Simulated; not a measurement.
# Sn5Se2S8: band edges up the ladder

Aim: the gap, band edges and levels at named points of Sn5Se2S8.

Program: an electronic-structure code. Level of theory: DFT PBE+D3(BJ), scalar-relativistic, plane waves, PAW. These are calculated values, not measurements.

That is the level of the relaxation; later steps name their own.

## Step 1: The structure to begin with

Symmetry: Cm, No. 8, monoclinic system. The conventional cell has a = 6.362 Å, b = 18.365 Å, c = 5.923 Å, α = 90.00°, β = 90.00°, γ = 90.00°. Around Sn (site symmetry 1) lie 4 S at 2.59 Å and 2 Se at 2.59 Å. Around Sn (site symmetry m) lie 6 S at 2.59 Å. Sn (site symmetry 1) has 5 S at 2.59 Å and 1 Se at 2.59 Å as nearest neighbours. Around Se (site symmetry 1) lie 3 Sn at 2.59 Å. S (site symmetry m) has 3 Sn at 2.59 Å as nearest neighbours. S (site symmetry 1) is surrounded by 3 Sn at 2.59 Å. Only part of the 9 independent sites is listed.

Structure file:

```xyz
15
Lattice="0.0000 0.0000 -5.9228 0.0000 -6.3618 0.0000 -9.1825 3.1809 0.0000" Properties=species:S:1:pos:R:3 pbc="T T T"
Sn   -5.5095   -3.1809    0.0000
Sn   -7.3460    0.0000    0.0000
Sn   -1.8365   -3.1809    0.0000
Sn   -3.6730    0.0000    0.0000
Sn    0.0000    0.0000    0.0000
Se   -5.5095   -1.0603   -4.4421
Se   -7.3460    2.1206   -4.4421
S    -1.8365   -1.0603   -4.4421
S    -3.6730   -4.2412   -4.4421
S     0.0000   -4.2412   -4.4421
S    -3.6730   -2.1206   -1.4807
S    -5.5095    1.0603   -1.4807
S    -9.1825    1.0603   -1.4807
S    -1.8365   -5.3015   -1.4807
S    -7.3460   -2.1206   -1.4807
```

## Step 2: A first look at the start

Contents of input.yaml:

```yaml
crystal:
  lattice:
    - [0.0, 0.0, -5.92284706]
    - [0.0, -6.36184518, 0.0]
    - [-9.18253257, 3.18092259, 0.0]
  atoms:
    - { symbol: Sn, position: [0.0, 0.8, 0.6] }
    - { symbol: Sn, position: [0.0, 0.4, 0.8] }
    - { symbol: Sn, position: [0.0, 0.6, 0.2] }
    - { symbol: Sn, position: [0.0, 0.2, 0.4] }
    - { symbol: Sn, position: [0.0, 0.0, 0.0] }
    - { symbol: Se, position: [0.75, 0.46666667, 0.6] }
    - { symbol: Se, position: [0.75, 0.06666667, 0.8] }
    - { symbol: S, position: [0.75, 0.26666667, 0.2] }
    - { symbol: S, position: [0.75, 0.86666667, 0.4] }
    - { symbol: S, position: [0.75, 0.66666667, 0.0] }
    - { symbol: S, position: [0.25, 0.53333333, 0.4] }
    - { symbol: S, position: [0.25, 0.13333333, 0.6] }
    - { symbol: S, position: [0.25, 0.33333333, 1.0] }
    - { symbol: S, position: [0.25, 0.93333333, 0.2] }
    - { symbol: S, position: [0.25, 0.73333333, 0.8] }
basis:
  ecutwfc: 420
kpoints:
  mp_grid: { grid: [4, 4, 4] }
hamiltonian:
  xc: pbe
  dispersion: d3bj
scf:
  occupations: { method: gaussian, width: 0.1 }
output:
  forces: true
  stress: true
  eigenvalues: true
```

Started as:

```console
> dft run input.yaml --threads 4 --pin off --max-ram 10240MiB --backend cpu --events-out ev --progress --plain --runs-dir out
```

The log of the run, shortened:

```text
[...]
SCF converged after 7 iterations
Free energy (F): -48285.647714 eV
[...]
E sigma→0 (E₀):  -48285.647714 eV
Fermi energy:    7.674245 eV
[...]
--- Forces (eV/Å), atoms counted from 1 ---
  atom   1  Sn     0.57867520    -0.32869036    -0.97097753
  atom   2  Sn    -0.57867520    -0.32869036    -0.97097753
  atom   3  Sn     0.00000000     0.00130290     0.01032547
  atom   4  Sn     0.58048756     0.33118847    -0.47670873
  atom   5  Sn    -0.58048756     0.33118847    -0.47670873
  atom   6  Se     0.06103005     0.00317266     1.71661725
  atom   7  Se    -0.06103005     0.00317266     1.71661725
  atom   8  S     -0.00000000    -0.00941453    -0.00308536
[...]
--- Stress (GPa, compression-positive) ---
        2.291960       0.000000       0.000000
        0.000000       2.336084       0.003841
        0.000000       0.003841       2.314813
  P = ⅓ Tr σ = 2.3143 GPa (23.143 kbar)
--- Band table (eV; the first three rows and the last of 24) ---
[...]
```

It took 17 s on 4 threads of AMD EPYC 7R43 (Zen 3), shared host; peak memory 1.3 GiB.

Read-out: pressure 2.3 GPa, largest force 1.72 eV/Å, gap on this mesh 1.26 eV. With stress or forces this large, a rough relaxation on a coarse mesh goes ahead of the careful one.

(Continued in part 2 of 4.)
